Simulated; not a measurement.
# C4H7NOS: geometry at several levels, part 2 of 3

Aim: geometry at several levels, for C4H7NOS, with the cost of each level.

Gaussian bases.

## 4. Relaxation, HF/6-31G*

The input, input.yaml:

```yaml
crystal:
  periodic: [false, false, false]
  atoms:
    - { symbol: C, position_ang: [1.66603212, -1.26940882, -0.6601033] }
    - { symbol: C, position_ang: [0.64426563, -0.45783951, 0.0775371] }
    - { symbol: C, position_ang: [0.36326046, -0.50404709, 1.43243125] }
    - { symbol: S, position_ang: [-0.88162192, 0.62699294, 1.83603564] }
    - { symbol: C, position_ang: [-0.95853491, 1.09418751, 0.16188227] }
    - { symbol: "N", position_ang: [-0.1233381, 0.45637477, -0.62186841] }
    - { symbol: O, position_ang: [0.01690552, -0.49057031, -3.32758218] }
    - { symbol: H, position_ang: [2.60287351, -0.68695697, -0.79482686] }
    - { symbol: H, position_ang: [1.27242119, -1.50014462, -1.67155793] }
    - { symbol: H, position_ang: [1.92108131, -2.2000514, -0.11992751] }
    - { symbol: H, position_ang: [0.82004143, -1.14022618, 2.19937553] }
    - { symbol: H, position_ang: [-1.67139747, 1.85842816, -0.17990403] }
    - { symbol: H, position_ang: [0.81735907, -0.03261274, -3.64544321] }
    - { symbol: H, position_ang: [-0.15769785, -0.01618572, -2.47588836] }
basis:
  gaussian: { orbitals: "6-31G*" }
hamiltonian:
  xc: hf
relax:
  f_tol: 0.004
  max_steps: 150
```

On the command line:

```sh
> dft run input.yaml --threads 4 --pin off --max-ram 10240MiB --backend cpu --events-out ev --progress --plain --runs-dir out
```

The program printed:

```text
Warning: RAYON_NUM_THREADS=4 ignored (pool sized by the plan → 4); use --threads N
The last accepted step is kept in <dir> (removed where the run ends without a failure and the disk answers)
Engine: dft, aarch64-unknown-linux-gnu
Functional definition: HF
  exchange = exact_x
  correlation = 0
1370 factors; integrals over basis functions are off by at most 3.8e-4 eV
mean field evaluation 1: about -18562.8771 eV, gradient 4.2e1 eV
mean field evaluation 2: about -18563.0174 eV, gradient 4.2e1 eV
mean field evaluation 4: about -18567.2860 eV, gradient 5.1e0 eV
mean field evaluation 8: about -18567.3877 eV, gradient 5.2e-1 eV
mean field -18567.39056281 eV, -682.3390177538 hartree, gradient 1.4e-5 eV, S^2 0.000000; 0 other end points of the search recorded, 0 dependent functions left out
the calculation of the forces begins
reference -18567.39056281 eV, -682.3390177538 hartree; 31, 31 occupied and 92, 92 virtual orbitals, 1370 factors
relax step   1: F+E_penalty+E_count = -18567.39056281 eV  Δ(F+E_penalty+E_count) = +0.000e0 eV  max|allowed force component| = 2.144e0 eV/Å  Δτ_max = 0.0000 Å  (42 SCF iters, accepted)
these checks for a lower state are left out or cut short: starts, cluster_reference, orbital_swaps, neighbouring_geometries, increment
1370 factors; integrals over basis functions are off by at most 3.5e-4 eV
mean field evaluation 16: about -18567.4903 eV, gradient 9.3e-2 eV
mean field -18567.65197787 eV, -682.3486245802 hartree, gradient 2.3e-5 eV, S^2 0.000000; 0 other end points of the search recorded, 0 dependent functions left out
the calculation of the forces begins
reference -18567.65197787 eV, -682.3486245802 hartree; 31, 31 occupied and 92, 92 virtual orbitals, 1370 factors
relax step   2: F+E_penalty+E_count = -18567.65197787 eV  Δ(F+E_penalty+E_count) = -2.614e-1 eV  max|allowed force component| = 7.952e-1 eV/Å  Δτ_max = 0.1930 Å  (37 SCF iters, accepted)
these checks for a lower state are left out or cut short: starts, cluster_reference, orbital_swaps, neighbouring_geometries, increment
1370 factors; integrals over basis functions are off by at most 3.6e-4 eV
mean field -18567.64057902 eV, -682.3482056803 hartree, gradient 2.4e-5 eV, S^2 0.000000; 0 other end points of the search recorded, 0 dependent functions left out
the calculation of the forces begins
reference -18567.64057902 eV, -682.3482056803 hartree; 31, 31 occupied and 92, 92 virtual orbitals, 1370 factors
relax step   3: F+E_penalty+E_count = -18567.64057902 eV  Δ(F+E_penalty+E_count) = +1.140e-2 eV  max|allowed force component| = 1.640e0 eV/Å  Δτ_max = 0.1904 Å  (35 SCF iters, rejected (line search))
these checks for a lower state are left out or cut short: starts, cluster_reference, orbital_swaps, neighbouring_geometries, increment
1370 factors; integrals over basis functions are off by at most 3.5e-4 eV
mean field evaluation 32: about -18567.6728 eV, gradient 6.2e-4 eV
mean field -18567.67276056 eV, -682.3493883301 hartree, gradient 2.3e-5 eV, S^2 0.000000; 0 other end points of the search recorded, 0 dependent functions left out
the calculation of the forces begins
reference -18567.67276056 eV, -682.3493883301 hartree; 31, 31 occupied and 92, 92 virtual orbitals, 1370 factors
relax step   4: F+E_penalty+E_count = -18567.67276056 eV  Δ(F+E_penalty+E_count) = -2.078e-2 eV  max|allowed force component| = 4.082e-1 eV/Å  Δτ_max = 0.0952 Å  (35 SCF iters, accepted)
these checks for a lower state are left out or cut short: starts, cluster_reference, orbital_swaps, neighbouring_geometries, increment
1370 factors; integrals over basis functions are off by at most 3.4e-4 eV
mean field -18567.68270370 eV, -682.3497537337 hartree, gradient 2.2e-5 eV, S^2 0.000000; 0 other end points of the search recorded, 0 dependent functions left out
the calculation of the forces begins
reference -18567.68270370 eV, -682.3497537337 hartree; 31, 31 occupied and 92, 92 virtual orbitals, 1370 factors
relax step   5: F+E_penalty+E_count = -18567.68270370 eV  Δ(F+E_penalty+E_count) = -9.943e-3 eV  max|allowed force component| = 4.524e-1 eV/Å  Δτ_max = 0.0988 Å  (36 SCF iters, accepted)
these checks for a lower state are left out or cut short: starts, cluster_reference, orbital_swaps, neighbouring_geometries, increment
1370 factors; integrals over basis functions are off by at most 3.4e-4 eV
mean field -18567.68686589 eV, -682.3499066911 hartree, gradient 3.4e-5 eV, S^2 0.000000; 0 other end points of the search recorded, 0 dependent functions left out
the calculation of the forces begins
reference -18567.68686589 eV, -682.3499066911 hartree; 31, 31 occupied and 92, 92 virtual orbitals, 1370 factors
relax step   6: F+E_penalty+E_count = -18567.68686589 eV  Δ(F+E_penalty+E_count) = -4.162e-3 eV  max|allowed force component| = 2.310e-1 eV/Å  Δτ_max = 0.0503 Å  (36 SCF iters, accepted)
these checks for a lower state are left out or cut short: starts, cluster_reference, orbital_swaps, neighbouring_geometries, increment
1370 factors; integrals over basis functions are off by at most 3.3e-4 eV
mean field -18567.68950123 eV, -682.3500035382 hartree, gradient 2.2e-5 eV, S^2 0.000000; 0 other end points of the search recorded, 0 dependent functions left out
the calculation of the forces begins
reference -18567.68950123 eV, -682.3500035382 hartree; 31, 31 occupied and 92, 92 virtual orbitals, 1370 factors
relax step   7: F+E_penalty+E_count = -18567.68950123 eV  Δ(F+E_penalty+E_count) = -2.635e-3 eV  max|allowed force component| = 1.125e-1 eV/Å  Δτ_max = 0.0817 Å  (36 SCF iters, accepted)
these checks for a lower state are left out or cut short: starts, cluster_reference, orbital_swaps, neighbouring_geometries, increment
1370 factors; integrals over basis functions are off by at most 3.2e-4 eV
mean field -18567.68590821 eV, -682.3498714972 hartree, gradient 2.9e-5 eV, S^2 0.000000; 0 other end points of the search recorded, 0 dependent functions left out
the calculation of the forces begins
reference -18567.68590821 eV, -682.3498714972 hartree; 31, 31 occupied and 92, 92 virtual orbitals, 1370 factors
relax step   8: F+E_penalty+E_count = -18567.68590821 eV  Δ(F+E_penalty+E_count) = +3.593e-3 eV  max|allowed force component| = 2.951e-1 eV/Å  Δτ_max = 0.1151 Å  (34 SCF iters, rejected (line search))
these checks for a lower state are left out or cut short: starts, cluster_reference, orbital_swaps, neighbouring_geometries, increment
1370 factors; integrals over basis functions are off by at most 3.3e-4 eV
mean field evaluation 64: about -18567.5005 eV, gradient 2.7e0 eV
mean field -18567.69142268 eV, -682.3500741501 hartree, gradient 3.2e-5 eV, S^2 0.000000; 0 other end points of the search recorded, 0 dependent functions left out
the calculation of the forces begins
reference -18567.69142268 eV, -682.3500741501 hartree; 31, 31 occupied and 92, 92 virtual orbitals, 1370 factors
relax step   9: F+E_penalty+E_count = -18567.69142268 eV  Δ(F+E_penalty+E_count) = -1.921e-3 eV  max|allowed force component| = 7.591e-2 eV/Å  Δτ_max = 0.0554 Å  (35 SCF iters, accepted)
these checks for a lower state are left out or cut short: starts, cluster_reference, orbital_swaps, neighbouring_geometries, increment
1370 factors; integrals over basis functions are off by at most 3.3e-4 eV
mean field -18567.69252461 eV, -682.3501146453 hartree, gradient 2.3e-5 eV, S^2 0.000000; 0 other end points of the search recorded, 0 dependent functions left out
the calculation of the forces begins
reference -18567.69252461 eV, -682.3501146453 hartree; 31, 31 occupied and 92, 92 virtual orbitals, 1370 factors
relax step  10: F+E_penalty+E_count = -18567.69252461 eV  Δ(F+E_penalty+E_count) = -1.102e-3 eV  max|allowed force component| = 5.100e-2 eV/Å  Δτ_max = 0.0560 Å  (36 SCF iters, accepted)
these checks for a lower state are left out or cut short: starts, cluster_reference, orbital_swaps, neighbouring_geometries, increment
1370 factors; integrals over basis functions are off by at most 3.3e-4 eV
mean field -18567.69317633 eV, -682.3501385955 hartree, gradient 3.3e-5 eV, S^2 0.000000; 0 other end points of the search recorded, 0 dependent functions left out
the calculation of the forces begins
reference -18567.69317633 eV, -682.3501385955 hartree; 31, 31 occupied and 92, 92 virtual orbitals, 1370 factors
relax step  11: F+E_penalty+E_count = -18567.69317633 eV  Δ(F+E_penalty+E_count) = -6.517e-4 eV  max|allowed force component| = 5.764e-2 eV/Å  Δτ_max = 0.0408 Å  (35 SCF iters, accepted)
these checks for a lower state are left out or cut short: starts, cluster_reference, orbital_swaps, neighbouring_geometries, increment
1370 factors; integrals over basis functions are off by at most 3.3e-4 eV
mean field -18567.69372488 eV, -682.3501587545 hartree, gradient 2.3e-5 eV, S^2 0.000000; 0 other end points of the search recorded, 0 dependent functions left out
the calculation of the forces begins
reference -18567.69372488 eV, -682.3501587545 hartree; 31, 31 occupied and 92, 92 virtual orbitals, 1370 factors
relax step  12: F+E_penalty+E_count = -18567.69372488 eV  Δ(F+E_penalty+E_count) = -5.486e-4 eV  max|allowed force component| = 1.019e-1 eV/Å  Δτ_max = 0.0260 Å  (37 SCF iters, accepted)
these checks for a lower state are left out or cut short: starts, cluster_reference, orbital_swaps, neighbouring_geometries, increment
1370 factors; integrals over basis functions are off by at most 3.3e-4 eV
mean field evaluation 96: about -18567.6941 eV, gradient 1.0e-5 eV
mean field -18567.69408575 eV, -682.3501720162 hartree, gradient 1.1e-5 eV, S^2 0.000000; 0 other end points of the search recorded, 0 dependent functions left out
the calculation of the forces begins
reference -18567.69408575 eV, -682.3501720162 hartree; 31, 31 occupied and 92, 92 virtual orbitals, 1370 factors
relax step  13: F+E_penalty+E_count = -18567.69408575 eV  Δ(F+E_penalty+E_count) = -3.609e-4 eV  max|allowed force component| = 5.643e-2 eV/Å  Δτ_max = 0.0167 Å  (29 SCF iters, accepted)
these checks for a lower state are left out or cut short: starts, cluster_reference, orbital_swaps, neighbouring_geometries, increment
1370 factors; integrals over basis functions are off by at most 3.3e-4 eV
mean field -18567.69435117 eV, -682.3501817702 hartree, gradient 3.4e-5 eV, S^2 0.000000; 0 other end points of the search recorded, 0 dependent functions left out
the calculation of the forces begins
reference -18567.69435117 eV, -682.3501817702 hartree; 31, 31 occupied and 92, 92 virtual orbitals, 1370 factors
relax step  14: F+E_penalty+E_count = -18567.69435117 eV  Δ(F+E_penalty+E_count) = -2.654e-4 eV  max|allowed force component| = 2.599e-2 eV/Å  Δτ_max = 0.0261 Å  (36 SCF iters, accepted)
these checks for a lower state are left out or cut short: starts, cluster_reference, orbital_swaps, neighbouring_geometries, increment
1370 factors; integrals over basis functions are off by at most 3.3e-4 eV
mean field -18567.69439746 eV, -682.3501834712 hartree, gradient 3.4e-5 eV, S^2 0.000000; 0 other end points of the search recorded, 0 dependent functions left out
the calculation of the forces begins
reference -18567.69439746 eV, -682.3501834712 hartree; 31, 31 occupied and 92, 92 virtual orbitals, 1370 factors
relax step  15: F+E_penalty+E_count = -18567.69439746 eV  Δ(F+E_penalty+E_count) = -4.629e-5 eV  max|allowed force component| = 3.192e-2 eV/Å  Δτ_max = 0.0201 Å  (36 SCF iters, accepted)
these checks for a lower state are left out or cut short: starts, cluster_reference, orbital_swaps, neighbouring_geometries, increment
1370 factors; integrals over basis functions are off by at most 3.3e-4 eV
mean field -18567.69452892 eV, -682.3501883023 hartree, gradient 2.3e-5 eV, S^2 0.000000; 0 other end points of the search recorded, 0 dependent functions left out
the calculation of the forces begins
reference -18567.69452892 eV, -682.3501883023 hartree; 31, 31 occupied and 92, 92 virtual orbitals, 1370 factors
relax step  16: F+E_penalty+E_count = -18567.69452892 eV  Δ(F+E_penalty+E_count) = -1.315e-4 eV  max|allowed force component| = 2.188e-2 eV/Å  Δτ_max = 0.0088 Å  (29 SCF iters, accepted)
these checks for a lower state are left out or cut short: starts, cluster_reference, orbital_swaps, neighbouring_geometries, increment
1370 factors; integrals over basis functions are off by at most 3.3e-4 eV
mean field -18567.69460879 eV, -682.3501912374 hartree, gradient 1.8e-5 eV, S^2 0.000000; 0 other end points of the search recorded, 0 dependent functions left out
the calculation of the forces begins
reference -18567.69460879 eV, -682.3501912374 hartree; 31, 31 occupied and 92, 92 virtual orbitals, 1370 factors
relax step  17: F+E_penalty+E_count = -18567.69460879 eV  Δ(F+E_penalty+E_count) = -7.987e-5 eV  max|allowed force component| = 9.345e-3 eV/Å  Δτ_max = 0.0134 Å  (29 SCF iters, accepted)
these checks for a lower state are left out or cut short: starts, cluster_reference, orbital_swaps, neighbouring_geometries, increment
1370 factors; integrals over basis functions are off by at most 3.3e-4 eV
mean field evaluation 128: about -18567.6947 eV, gradient 2.3e-3 eV
mean field -18567.69466282 eV, -682.3501932230 hartree, gradient 3.4e-5 eV, S^2 0.000000; 0 other end points of the search recorded, 0 dependent functions left out
the calculation of the forces begins
reference -18567.69466282 eV, -682.3501932230 hartree; 31, 31 occupied and 92, 92 virtual orbitals, 1370 factors
relax step  18: F+E_penalty+E_count = -18567.69466282 eV  Δ(F+E_penalty+E_count) = -5.403e-5 eV  max|allowed force component| = 1.258e-2 eV/Å  Δτ_max = 0.0180 Å  (36 SCF iters, accepted)
these checks for a lower state are left out or cut short: starts, cluster_reference, orbital_swaps, neighbouring_geometries, increment
1370 factors; integrals over basis functions are off by at most 3.3e-4 eV
mean field -18567.69468737 eV, -682.3501941255 hartree, gradient 1.8e-5 eV, S^2 0.000000; 0 other end points of the search recorded, 0 dependent functions left out
the calculation of the forces begins
reference -18567.69468737 eV, -682.3501941255 hartree; 31, 31 occupied and 92, 92 virtual orbitals, 1370 factors
relax step  19: F+E_penalty+E_count = -18567.69468737 eV  Δ(F+E_penalty+E_count) = -2.456e-5 eV  max|allowed force component| = 1.781e-2 eV/Å  Δτ_max = 0.0135 Å  (29 SCF iters, accepted)
these checks for a lower state are left out or cut short: starts, cluster_reference, orbital_swaps, neighbouring_geometries, increment
1370 factors; integrals over basis functions are off by at most 3.3e-4 eV
mean field -18567.69470508 eV, -682.3501947763 hartree, gradient 2.8e-5 eV, S^2 0.000000; 0 other end points of the search recorded, 0 dependent functions left out
the calculation of the forces begins
reference -18567.69470508 eV, -682.3501947763 hartree; 31, 31 occupied and 92, 92 virtual orbitals, 1370 factors
relax step  20: F+E_penalty+E_count = -18567.69470508 eV  Δ(F+E_penalty+E_count) = -1.771e-5 eV  max|allowed force component| = 1.624e-2 eV/Å  Δτ_max = 0.0098 Å  (29 SCF iters, accepted)
these checks for a lower state are left out or cut short: starts, cluster_reference, orbital_swaps, neighbouring_geometries, increment
1370 factors; integrals over basis functions are off by at most 3.3e-4 eV
mean field -18567.69471917 eV, -682.3501952940 hartree, gradient 1.7e-5 eV, S^2 0.000000; 0 other end points of the search recorded, 0 dependent functions left out
the calculation of the forces begins
reference -18567.69471917 eV, -682.3501952940 hartree; 31, 31 occupied and 92, 92 virtual orbitals, 1370 factors
relax step  21: F+E_penalty+E_count = -18567.69471917 eV  Δ(F+E_penalty+E_count) = -1.409e-5 eV  max|allowed force component| = 9.002e-3 eV/Å  Δτ_max = 0.0054 Å  (27 SCF iters, accepted)
these checks for a lower state are left out or cut short: starts, cluster_reference, orbital_swaps, neighbouring_geometries, increment
1370 factors; integrals over basis functions are off by at most 3.3e-4 eV
mean field -18567.69472589 eV, -682.3501955410 hartree, gradient 1.3e-5 eV, S^2 0.000000; 0 other end points of the search recorded, 0 dependent functions left out
the calculation of the forces begins
reference -18567.69472589 eV, -682.3501955410 hartree; 31, 31 occupied and 92, 92 virtual orbitals, 1370 factors
relax step  22: F+E_penalty+E_count = -18567.69472589 eV  Δ(F+E_penalty+E_count) = -6.723e-6 eV  max|allowed force component| = 5.402e-3 eV/Å  Δτ_max = 0.0062 Å  (29 SCF iters, accepted)
these checks for a lower state are left out or cut short: starts, cluster_reference, orbital_swaps, neighbouring_geometries, increment
1370 factors; integrals over basis functions are off by at most 3.3e-4 eV
mean field -18567.69472745 eV, -682.3501955983 hartree, gradient 8.9e-5 eV, S^2 0.000000; 0 other end points of the search recorded, 0 dependent functions left out
the calculation of the forces begins
reference -18567.69472745 eV, -682.3501955983 hartree; 31, 31 occupied and 92, 92 virtual orbitals, 1370 factors
relax step  23: F+E_penalty+E_count = -18567.69472745 eV  Δ(F+E_penalty+E_count) = -1.558e-6 eV  max|allowed force component| = 3.661e-3 eV/Å  Δτ_max = 0.0017 Å  (25 SCF iters, accepted)
1370 factors; integrals over basis functions are off by at most 3.3e-4 eV
mean field evaluation 160: about -18567.6947 eV, gradient 8.9e-5 eV
mean field -18567.69472745 eV, -682.3501955983 hartree, gradient 8.9e-5 eV, S^2 0.000000; 1 other end points of the search recorded, 0 dependent functions left out
the calculation of the forces begins
reference -18567.69472745 eV, -682.3501955983 hartree; 31, 31 occupied and 92, 92 virtual orbitals, 1370 factors
Total energy: -18567.69472745 eV, -682.3501955983 hartree
Atom 0 at     1.655545    -1.352571    -0.541009 Å, force     0.001432    -0.001557    -0.000256 eV/Å
Atom 1 at     0.643944    -0.505872     0.170747 Å, force    -0.002022     0.003437    -0.002489 eV/Å
Atom 2 at     0.381903    -0.492246     1.487638 Å, force    -0.000562    -0.001298     0.003391 eV/Å
Atom 3 at    -0.861874     0.654550     1.844051 Å, force     0.000983     0.000602     0.001167 eV/Å
Atom 4 at    -0.931574     1.027989     0.165953 Å, force    -0.000946    -0.000712     0.000335 eV/Å
Atom 5 at    -0.122016     0.376646    -0.573803 Å, force     0.000814    -0.000599    -0.001812 eV/Å
Atom 6 at     0.044385    -0.291519    -3.575769 Å, force    -0.001822    -0.003661    -0.002187 eV/Å
Atom 7 at     2.433479    -0.729913    -0.971206 Å, force     0.000444     0.000744    -0.000134 eV/Å
Atom 8 at     1.189180    -1.896812    -1.353501 Å, force    -0.000409     0.000029    -0.000437 eV/Å
Atom 9 at     2.118060    -2.058112     0.137863 Å, force    -0.000036    -0.000509     0.000609 eV/Å
Atom 10 at     0.838970    -1.079800     2.255933 Å, force     0.000122    -0.000240    -0.000001 eV/Å
Atom 11 at    -1.618294     1.759186    -0.213896 Å, force    -0.000012     0.000080    -0.000286 eV/Å
Atom 12 at     0.672940     0.317404    -3.937055 Å, force     0.002457     0.002290    -0.001380 eV/Å
Atom 13 at    -0.112998     0.009009    -2.685786 Å, force    -0.000443     0.001393     0.003481 eV/Å
Dipole moment:     0.214989     0.266427     0.570389 e Å
```

Run time: 39 s. Hardware: 4 threads of Arm Neoverse V1, shared host; peak memory 0.3 GiB.

Relaxation path:

| step | E - E(step 1) (eV) | largest force component (eV/Å) |
| --- | --- | --- |
| 1 | 0.0000 | 2.1436 |
| 2 | -0.2614 | 0.7952 |
| 3 | -0.2500 | 1.6404 |
| 4 | -0.2822 | 0.4082 |
| 5 | -0.2921 | 0.4524 |
| 6 | -0.2963 | 0.2310 |
| 7 | -0.2989 | 0.1125 |
| 8 | -0.2953 | 0.2951 |
| 9 | -0.3009 | 0.0759 |
| 10 | -0.3020 | 0.0510 |
| 11 | -0.3026 | 0.0576 |
| 12 | -0.3032 | 0.1019 |
| 13 | -0.3035 | 0.0564 |
| 14 | -0.3038 | 0.0260 |
| 15 | -0.3038 | 0.0319 |
| 16 | -0.3040 | 0.0219 |
| 17 | -0.3040 | 0.0093 |
| 18 | -0.3041 | 0.0126 |
| 19 | -0.3041 | 0.0178 |
| 20 | -0.3041 | 0.0162 |
| 21 | -0.3042 | 0.0090 |
| 22 | -0.3042 | 0.0054 |
| 23 | -0.3042 | 0.0037 |

Step 1 is the start. Steps 3, 8 were tried and not accepted.

Before: Bond lengths: C1–C2 1.499 Å, C2–C3 1.384 Å, C3–S4 1.730 Å, S4–C5 1.740 Å, C2–N6 1.384 Å, C5–N6 1.311 Å, C1–H8 1.111 Å, C1–H9 1.110 Å, C1–H10 1.106 Å, C3–H11 1.096 Å, C5–H12 1.100 Å, O7–H13 0.975 Å, O7–H14 0.990 Å. Angles (14 of 18 angles, heavy atoms first): C1–C2–C3 127.0°, C1–C2–N6 119.2°, C3–C2–N6 113.8°, C2–C3–S4 110.6°, C3–S4–C5 89.0°, S4–C5–N6 114.6°, C2–N6–C5 111.9°, C2–C1–H8 110.5°, C2–C1–H9 108.6°, C2–C1–H10 111.9°, C2–C3–H11 128.3°, S4–C3–H11 121.1°, S4–C5–H12 121.0°, N6–C5–H12 124.4°.

After: Bond lengths: C1–C2 1.499 Å, C2–C3 1.343 Å, C3–S4 1.729 Å, S4–C5 1.721 Å, C2–N6 1.386 Å, C5–N6 1.275 Å, C1–H8 1.085 Å, C1–H9 1.083 Å, C1–H10 1.083 Å, C3–H11 1.070 Å, C5–H12 1.073 Å, O7–H13 0.947 Å, O7–H14 0.952 Å. Angles (14 of 18 angles, heavy atoms first): C1–C2–C3 127.1°, C1–C2–N6 118.5°, C3–C2–N6 114.4°, C2–C3–S4 110.4°, C3–S4–C5 88.4°, S4–C5–N6 115.4°, C2–N6–C5 111.4°, C2–C1–H8 110.4°, C2–C1–H9 110.4°, C2–C1–H10 111.0°, C2–C3–H11 128.0°, S4–C3–H11 121.6°, S4–C5–H12 121.3°, N6–C5–H12 123.3°.

(Continued in part 3 of 3.)
